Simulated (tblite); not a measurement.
**GFN2-xTB run of RuSO3 (RuO3S)**

We compute the response to a field of RuSO3 (RuO3S). Input form: a Python script.

Program for the calculation: tblite 0.8.0.

7 further runs of the same task are left out: 7 set aside as unsound or not needed.

**1. The molecule**

RuSO3 has 5 atoms, charge 0, and is taken as a singlet. SMILES: `[O]=[Ru](=[O])(=[O])=[S]`. The shape comes from GFN2-xTB, which is rough for such elements, and wasn't checked as a minimum.

Bond lengths: Ru1–O2 1.619 Å, Ru1–O3 1.619 Å, Ru1–O4 1.619 Å, Ru1–S5 2.093 Å. Angles: O2–Ru1–O3 113.2°, O2–Ru1–O4 113.2°, O2–Ru1–S5 105.4°, O3–Ru1–O4 113.2°, O3–Ru1–S5 105.4°, O4–Ru1–S5 105.4°.

**2. The polarisability at GFN2-xTB**

molecule.xyz

```xyz
5
start geometry
Ru     0.075740     0.130380     0.054300
O      0.029490     0.013890     1.668270
O      1.575260     0.039910    -0.548840
O     -0.767330     1.387950    -0.518670
S     -0.913150    -1.572120    -0.655060
```

run.py

```python
# GFN2-xTB finite-field polarizability
import json
import numpy as np
from tblite.interface import Calculator
from tblite.library import ffi
from tblite.interface import symbols_to_numbers

symbols = list(map(str, np.loadtxt("molecule.xyz", skiprows=2, usecols=0, dtype=str, ndmin=1)))
numbers = np.array(symbols_to_numbers(symbols))
positions = np.loadtxt("molecule.xyz", skiprows=2, usecols=(1, 2, 3), ndmin=2) / 0.529177210903

def dipole(field):
    calc = Calculator("GFN2-xTB", numbers, positions, charge=0, uhf=0)
    calc.set("verbosity", 0)
    calc.set("accuracy", 0.01)
    calc.add("electric-field", ffi.new("double[3]", list(field)))
    return calc.singlepoint()

F = 0.001  # field step, atomic units
res = dipole([0.0, 0.0, 0.0])
alpha = np.array([(dipole(F * v).get('dipole') - dipole(-F * v).get('dipole')) / (2 * F) for v in np.eye(3)])
print(f"E = {res.get('energy'):.8f} Eh")
print("polarizability tensor (bohr^3)")
for row in alpha:
    print("".join(f"{v:12.4f}" for v in row))
w = np.linalg.eigvalsh((alpha + alpha.T) / 2)
print("principal values", np.round(w, 3), " isotropic %.3f" % w.mean())
out = {k: np.asarray(res.get(k)).tolist() for k in ("energy", "gradient", "charges", "dipole", "orbital-energies", "orbital-occupations")}
out.update(symbols=symbols, positions=(positions * 0.529177210903).tolist(), alpha=alpha.tolist())
json.dump(out, open("results.json", "w"))
```

On the command line:

```
$ python run.py
```

Log:

```text
E = -18.45033178 Eh
polarizability tensor (bohr^3)
     59.8001     18.5545      7.7311
     18.5546     80.9669     13.3102
      7.7313     13.3101     54.5696
principal values [49.023 49.024 97.29 ]  isotropic 65.112
```

Run time: 0.67 s. Hardware: 1 thread of Intel Xeon at 2.50GHz (Skylake/Cascade Lake), shared host.

**3. Outcome**

At GFN2-xTB:

| quantity | value |
| --- | --- |
| total energy | -18.45033 Eh |
| dipole moment | 1.30 D |
| HOMO energy | -13.22 eV |
| LUMO energy | -11.29 eV |
| HOMO–LUMO gap | 1.93 eV |
| largest force on an atom | 0.001 eV/Å |
| mean static polarisability | 65.1 bohr³ |
